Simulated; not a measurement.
# MgRe: a trial structure relaxed, part 2 of 2

Where does MgRe go from the start given, CuPt (L1_1) type (R-3m, No. 166)?

DFT PBE, scalar-relativistic, plane waves, PAW. Earlier steps stand in the parts before.

## (4) Changed: preconditioner kerker

Contents of input.yaml:

```yaml
crystal:
  lattice:
    - [1.4009915177, 0.8088628299, 4.7282948561]
    - [-1.4009915177, 0.8088628299, 4.7282948561]
    - [0.0, -1.6177256598, 4.7282948561]
  atoms:
    - { symbol: Mg, position: [0.0, 0.0, 0.0] }
    - { symbol: Re, position: [0.5, 0.5, 0.5] }
basis:
  ecutwfc: 420
kpoints:
  mp_grid: { grid: [24, 24, 24] }
hamiltonian:
  xc: pbe
scf:
  occupations: { method: gaussian, width: 0.1 }
  mixing: { preconditioner: kerker }
output:
  forces: true
  eigenvalues: true
  stress: true
```

Command:

```sh
dft run input.yaml --threads 1 --pin off --max-ram 2560MiB --backend cpu --events-out ev --progress --plain --runs-dir out
```

The program printed, shortened:

```text
Warning: RAYON_NUM_THREADS=1 ignored (pool sized by the plan → 1); use --threads N
[...]
Pseudopotentials: kind: paw
Pseudopotential: Mg, paw, valence charge 10, recommended cutoff 420 eV (normal), Mg.paw
Pseudopotential: Re, paw, valence charge 15, recommended cutoff 420 eV (normal), Re.paw
Functional definition: PBE
[...]
Crystal: 2 atoms, lattice volume = 32.149 Å³
[...]
  atom   2  Re     0.00000000     0.00000000     0.00000000
[...]
--- Stress (GPa, compression-positive) ---
       -0.041929      -0.000000       0.000000
        0.000000      -0.041929       0.000000
        0.000000       0.000000      -0.002941
  P = ⅓ Tr σ = -0.0289 GPa (-0.289 kbar)
--- Band table (eV; the first three rows and the last of 1313) ---
  k-point 0: bands = ["-64.6951", "-59.9790", "-26.8135", "-26.7149", "-26.7149", "-26.5074", "-26.1265", "-26.1265", "6.3927", "10.3158", "13.9861", "14.1917", "14.1917", "16.7917", "16.7917", "18.7665", "29.0934"]
[...]
```

Wall time 31 s (1 thread of Intel Xeon Platinum 8259CL at 2.50GHz (Skylake/Cascade Lake), shared host); peak memory 0.81 GiB.

```
    run     ending  energy change  pressure (GPa)  gap (eV)  force (eV/Å)  cycles     time
 step 3  converged              0             0.0      0.00          0.00       -  3.6 min
variant  converged   0.0 meV/atom             0.0      0.00          0.00       6     31 s
```

The changed mixing doesn't alter the result here (within 0.5 meV/atom).

## (5) Results

This closing draws on all 2 parts. Changes of volume or cell count from the first structure of part 1.

Formation energies count from the elements, computed with the same settings in runs not shown here.

```
                          quantity                                                                        value
               cell (conventional)  a = 2.802 Å, b = 2.802 Å, c = 14.185 Å, α = 90.00°, β = 90.00°, γ = 120.00°
                       space group                                                               R-3m (No. 166)
                            volume                                                                16.07 Å³/atom
                   gap on the mesh                                                                 none (metal)
formation energy from the elements                                                               +0.379 eV/atom
```

In words: The space group stayed R-3m, and from the first guess the volume went from 16.01 to 16.07 Å³/atom. The formation energy of +0.38 eV/atom is positive, so the elements lie lower than this structure; another structure of the compound can lie lower. Spin-orbit coupling is left out for Re.
